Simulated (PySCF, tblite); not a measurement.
# C₃H₉BrSi: geometry, infrared bands and NMR shifts

Wanted: the infrared bands and NMR shifts of C₃H₉BrSi (`CC[Si@H](C)Br`), by calculation.

The runs use tblite 0.8.0 and PySCF 2.14.0, with density-fitted response routines of our own; the level of theory stands in each step. All values are computed, except where a source is named. Atoms are numbered from 0 throughout.

### 1 The molecule as given

14 atoms, charge 0, multiplicity 1; geometry from: force field or distance geometry start.

Bonds of the start (Å): C0–C1 1.54, C1–Si2 1.87, Si2–C3 1.85, Si2–Br4 2.22, C0–H5 1.09, C0–H6 1.10, C0–H7 1.10, C1–H8 1.10, C1–H9 1.08, Si2–H10 1.48, C3–H11 1.11, C3–H12 1.11, C3–H13 1.09.

### 2 Relaxing the molecule with GFN2-xTB

Job settings and geometry (Å):

```
{"job": {"kind": "relax", "xc": "GFN2-xTB", "basis": "xTB"}, "charge": 0, "multiplicity": 1}
C      1.617200    -0.899100    -0.352200
C      0.850300     0.370700    -0.760300
Si    -0.466900     0.919700     0.446400
C     -1.826400    -0.322600     0.603700
Br    -1.358800     2.806700    -0.324500
H      2.364400    -1.134700    -1.104700
H      0.935900    -1.753500    -0.275700
H      2.120500    -0.767600     0.616900
H      1.585400     1.176400    -0.867900
H      0.396700     0.204100    -1.730700
H      0.126100     1.200400     1.768400
H     -1.443200    -1.274700     1.016700
H     -2.616100     0.022600     1.298800
H     -2.285800    -0.549000    -0.357200
```

Launch:

```sh
OMP_NUM_THREADS=1 python probes_run.py task.json out
```

This one command runs all jobs of the session in turn.

Output:

```text
step      E/eV     max force
  0    -458.84094    1.471
  1    -458.88421    0.334
  2    -458.89010    0.227
  3    -458.89554    0.245
  4    -458.90164    0.192
  5    -458.90657    0.183
  6    -458.90933    0.148
  7    -458.91087    0.112
  8    -458.91189    0.105
  9    -458.91272    0.089
 10    -458.91333    0.083
 11    -458.91367    0.049
 12    -458.91384    0.033
 13    -458.91395    0.029
 14    -458.91402    0.034
 15    -458.91408    0.023
 16    -458.91410    0.012
 17    -458.91412    0.009
```

Along the way:

```
step  energy from step 0 (eV)  largest force (eV/Å)
   0                   0.0000                1.4708
   1                  -0.0433                0.3339
   2                  -0.0492                0.2273
   3                  -0.0546                0.2445
   4                  -0.0607                0.1924
   5                  -0.0656                0.1833
   6                  -0.0684                0.1480
   7                  -0.0699                0.1117
   8                  -0.0710                0.1054
   9                  -0.0718                0.0891
  10                  -0.0724                0.0832
  11                  -0.0727                0.0493
  12                  -0.0729                0.0332
  13                  -0.0730                0.0290
  14                  -0.0731                0.0336
  15                  -0.0731                0.0232
  16                  -0.0732                0.0119
  17                  -0.0732                0.0094
```

Distances of close pairs at the start and the end, largest changes first:

```
   bond  before (Å)  after (Å)  change (Å)
 Si2–C3       1.848      1.893      +0.044
 C1–Si2       1.869      1.898      +0.029
 C3–H12       1.107      1.087      -0.020
 C3–H11       1.106      1.086      -0.020
Si2–H10       1.476      1.461      -0.015
Si2–Br4       2.225      2.239      +0.014
  C0–C1       1.539      1.524      -0.014
  C0–H7       1.100      1.088      -0.012
```

The end geometry stands in the next job.

### 3 Infrared spectrum with GFN2-xTB

Job settings and geometry (Å):

```
{"job": {"kind": "ir", "xc": "GFN2-xTB", "basis": "xTB"}, "charge": 0, "multiplicity": 1}
C      1.615387    -0.893292    -0.359381
C      0.879814     0.375106    -0.775831
Si    -0.443431     0.902614     0.477953
C     -1.848064    -0.357766     0.623531
Br    -1.333639     2.804792    -0.299028
H      2.377216    -1.155489    -1.091566
H      0.926302    -1.731321    -0.274626
H      2.105280    -0.757518     0.602814
H      1.604594     1.181746    -0.908053
H      0.418770     0.216098    -1.754230
H      0.119405     1.269775     1.775150
H     -1.487720    -1.302301     1.020798
H     -2.631714     0.001604     1.285440
H     -2.302878    -0.554520    -0.345137
```

Output:

```text
mode    cm-1     km/mol
  1      51.4      1.57
  2     109.0      6.29
  3     117.0      0.43
  4     147.6      4.69
  5     176.7     10.54
  6     243.9      4.20
  7     257.5      2.87
  8     416.5     23.66
  9     611.0     69.88
 10     654.5    155.83
 11     684.0     69.76
 12     730.3     26.08
 13     787.2    129.68
 14     825.9    171.45
 15     833.9    139.54
 16     985.2     14.20
 17    1024.6     14.58
 18    1078.1     17.82
 19    1238.0      1.58
 20    1295.5      9.40
 21    1376.5     21.81
 22    1424.9      0.77
 23    1471.5      0.91
 24    1476.7      0.36
 25    1479.0      1.87
 26    1510.7      1.48
 27    1516.5      4.19
 28    2278.5    253.94
 29    2953.1     28.47
 30    2972.2     36.71
 31    3018.4     36.79
 32    3020.0     19.40
 33    3023.7     48.88
 34    3032.4      5.01
 35    3034.5     37.86
 36    3039.8      9.11
```

Which atoms move in the most intense modes:

```
cm⁻¹  km/mol                                  atoms
 611    69.9                               H10 78 %
 654   155.8                               H10 84 %
 684    69.8             C1 30 %, Si2 23 %, C3 16 %
 787   129.7                      Si2 35 %, C3 29 %
 826   171.4            H11 42 %, H13 23 %, C3 17 %
 834   139.5  H12 39 %, H13 21 %, C3 16 %, Si2 11 %
2278   253.9                               H10 97 %
3024    48.9                       H6 46 %, H7 41 %
```

### 4 NMR shieldings: PBE0/pcSseg-1

Settings changed since step 3:

```diff
@@ -1,2 +1,2 @@
-{"job": {"kind": "ir", "xc": "GFN2-xTB", "basis": "xTB"}, "charge": 0, "multiplicity": 1}
+{"job": {"kind": "nmr", "xc": "PBE0", "basis": "pcSseg-1"}, "charge": 0, "multiplicity": 1}
 C      1.615387    -0.893292    -0.359381
```

With the program's defaults for keys left out, this is: GIAO PBE0/pcSseg-1 NMR shielding, non-relativistic, gas phase.

Output:

```text
coarse grid: 51536 points
cycle   1  E = -2982.5275205648  dE = -1.028e+00  |g| = 7.873e-01  |ddm| = 3.273e+00
cycle   2  E = -2982.5224681145  dE =  5.052e-03  |g| = 5.500e-01  |ddm| = 7.389e-01
cycle   3  E = -2982.5769905438  dE = -5.452e-02  |g| = 1.485e-01  |ddm| = 5.041e-01
cycle   4  E = -2982.5825901507  dE = -5.600e-03  |g| = 2.037e-02  |ddm| = 1.429e-01
cycle   5  E = -2982.5826678646  dE = -7.771e-05  |g| = 6.173e-03  |ddm| = 2.584e-02
cycle   6  E = -2982.5826784598  dE = -1.060e-05  |g| = 1.016e-03  |ddm| = 7.727e-03
cycle   7  E = -2982.5826786471  dE = -1.873e-07  |g| = 2.935e-04  |ddm| = 1.183e-03
final grid: 106976 points
cycle   8  E = -2982.5826803536  dE = -5.235e-08  |g| = 3.210e-04  |ddm| = 1.694e-03
cycle   9  E = -2982.5826803502  dE =  3.417e-09  |g| = 3.451e-04  |ddm| = 5.763e-04
cycle  10  E = -2982.5826803728  dE = -2.262e-08  |g| = 2.987e-05  |ddm| = 2.850e-04
cycle  11  E = -2982.5826803730  dE = -2.051e-10  |g| = 4.343e-06  |ddm| = 3.123e-05
converged SCF energy = -2982.5826803730

GIAO shielding tensors (ppm)
atom      isotropic    diamagn.    paramagn.     s11        s22        s33       span
  0 C      177.492     247.852     -70.360    171.442    172.491    188.542     17.100
  1 C      169.889     253.227     -83.338    159.383    165.736    184.546     25.163
  2 Si     333.215     878.223    -545.007    285.811    347.861    365.974     80.162
  3 C      185.629     254.334     -68.705    178.797    184.106    193.984     15.187
  4 Br    2688.619    3125.257    -436.638   2552.757   2656.163   2856.938    304.180
  5 H       30.266      28.703       1.563     24.981     27.521     38.297     13.316
  6 H       30.834      31.380      -0.546     25.552     30.375     36.576     11.023
  7 H       30.790      30.229       0.562     26.160     28.928     37.283     11.123
  8 H       30.440      30.684      -0.244     24.752     30.869     35.698     10.946
  9 H       30.609      31.928      -1.318     25.928     30.813     35.086      9.158
 10 H       26.381      28.789      -2.407     22.273     25.045     31.825      9.552
 11 H       31.297      31.595      -0.299     26.015     28.980     38.895     12.881
 12 H       31.024      28.814       2.210     26.189     28.953     37.929     11.740
 13 H       31.253      30.940       0.313     27.451     29.055     37.253      9.803
```

Run time: 51 s. Hardware: 1 thread of Arm Neoverse N1, shared host; peak memory 0.81 GiB.

The references, computed at this level on geometries of the same kind, shield at (ppm): 1H TMS 31.72, 13C TMS 186.9, 29Si TMS 349.2, 79Br HBr 2622. Their shielding less the atom's gives the shift. The references are single molecules in the gas phase. Atoms listed in one row are averaged.

```
        atoms                               environment  σ (ppm)  δ (ppm)  δ scaled to CDCl3
           C1                      sp3 CH2 bonded to Si    169.9     17.0               14.7
           C0                             methyl carbon    177.5      9.4                7.3
           C3                methyl carbon bonded to Si    185.6      1.3               -0.6
          H10   hydrogen on a silicon bonded to 2 C, Br    26.38     5.34                  –
           H8       hydrogen on an sp3 CH2 bonded to Si    30.44     1.28               1.31
           H9       hydrogen on an sp3 CH2 bonded to Si    30.61     1.11               1.15
   H5, H6, H7               hydrogen on a methyl carbon    30.63     1.09               1.13
H11, H12, H13  hydrogen on a methyl carbon bonded to Si    31.19     0.53               0.60
          Si2              silicon bonded to 2 C, Br, H    333.2     15.9                  –
          Br4                      bromine bonded to Si     2689      -67                  –
```

The scaled column applies a straight-line fit of computed shieldings to shifts measured in CDCl3, with any fitted terms for Cl, Br or S neighbours (root-mean-square error 0.16 ppm for H, 1.9 ppm for C).

Charges from the same density, by scheme (e):

```
atoms  Mulliken    IAO  Hirshfeld  ESP fit
   C0     -0.30  -0.41      -0.12    -0.07
   C1     -0.56  -0.54      -0.16     0.01
  Si2      0.85   0.88       0.37     0.29
   C3     -0.62  -0.72      -0.21    -0.42
  Br4     -0.41  -0.29      -0.14    -0.22
```

Mayer bond orders: C0–C1 1.05, C1–Si2 0.93, Si2–C3 0.97, Si2–Br4 0.89.

Orbitals, density, ELF and potential are computed afterwards from the orbital file.

Frontier orbitals at PBE0/pcSseg-1, with the share of their density that lies nearest to each atom:

```
orbital  energy (eV)                       lies on
   HOMO        -7.91             Br4 68 %; C1 12 %
   LUMO         0.47  Si2 28 %; Br4 18 %; H10 14 %
```

ELF in a plane through or near 7 of the atoms.

Values, 10 rows by 14 columns:
```
0.00 0.00 0.00 0.00 0.00 0.00 0.00 0.00 0.00 0.00 0.00 0.00 0.00 0.00
0.00 0.00 0.00 0.00 0.00 0.00 0.00 0.00 0.00 0.00 0.00 0.00 0.00 0.00
0.00 0.00 0.00 0.00 0.01 0.07 0.01 0.00 0.31 0.30 0.01 0.00 0.00 0.00
0.00 0.00 0.00 0.04 0.35 0.99 0.87 0.07 0.99 0.97 0.16 0.11 0.00 0.00
0.00 0.00 0.67 0.95 0.55 0.63 0.30 0.08 0.64 0.23 0.99 0.99 0.11 0.00
0.00 0.00 0.29 0.72 0.46 0.89 0.74 0.33 0.14 0.83 0.43 0.49 0.01 0.00
0.00 0.00 0.00 0.01 0.82 0.99 0.66 0.37 0.30 0.71 0.44 0.19 0.00 0.00
0.00 0.00 0.00 0.01 0.82 0.96 0.08 0.27 0.74 0.34 0.86 0.63 0.02 0.00
0.00 0.00 0.00 0.00 0.00 0.00 0.00 0.51 0.81 0.84 0.68 0.30 0.00 0.00
0.00 0.00 0.00 0.00 0.00 0.00 0.00 0.01 0.16 0.22 0.07 0.00 0.00 0.00
```
The map spans 10.9 Å across and 10.3 Å up, centred on the molecule. Atoms in the plane (x, y in Å): C0 (-1.8, 0.5), Si2 (0.8, -0.7), C3 (1.8, 0.8), H6 (-1.3, 1.5), H8 (-1.5, -1.6), H11 (1.4, 1.7), H12 (2.8, 0.7).

On the surface of density 0.002 e/bohr³ the electrostatic potential runs from -0.72 V near Br4 to 0.97 V near H11.

### 5 What came out

| quantity | value |
| --- | --- |
| strongest single infrared mode (GFN2-xTB) | 2278 cm⁻¹, 254 km/mol |
| zero-point energy (GFN2-xTB) | 69.9 kcal/mol |
| 13C shifts against TMS (PBE0/pcSseg-1) | 17.0, 9.4, 1.3 ppm |
| 1H shifts against TMS (PBE0/pcSseg-1, means over atoms taken as alike) | 5.34, 1.28, 1.11, 1.09, 0.53 ppm |
| 29Si shifts against TMS (PBE0/pcSseg-1) | 15.9 ppm |
| 79Br shifts against HBr (PBE0/pcSseg-1) | -67 ppm |
| surface potential, least and greatest | -0.72 V and 0.97 V |

**Reading.** Over 17 steps the energy fell by 0.073 eV; of the close pairs, Si2–C3 changed most, 1.848 to 1.893 Å. All 36 modes are real, so the xTB geometry is a minimum. The strongest single mode, at 2278 cm⁻¹, moves mainly H10. Unscaled tight-binding wavenumbers are off by several per cent, some by more. Its intensities can rank the bands wrongly. At PBE0/pcSseg-1: The largest span, 304 ppm, is at Br4, where the paramagnetic term is -437 ppm. Spin-orbit coupling is left out, which matters for shieldings and couplings at and beside the heavy atoms.
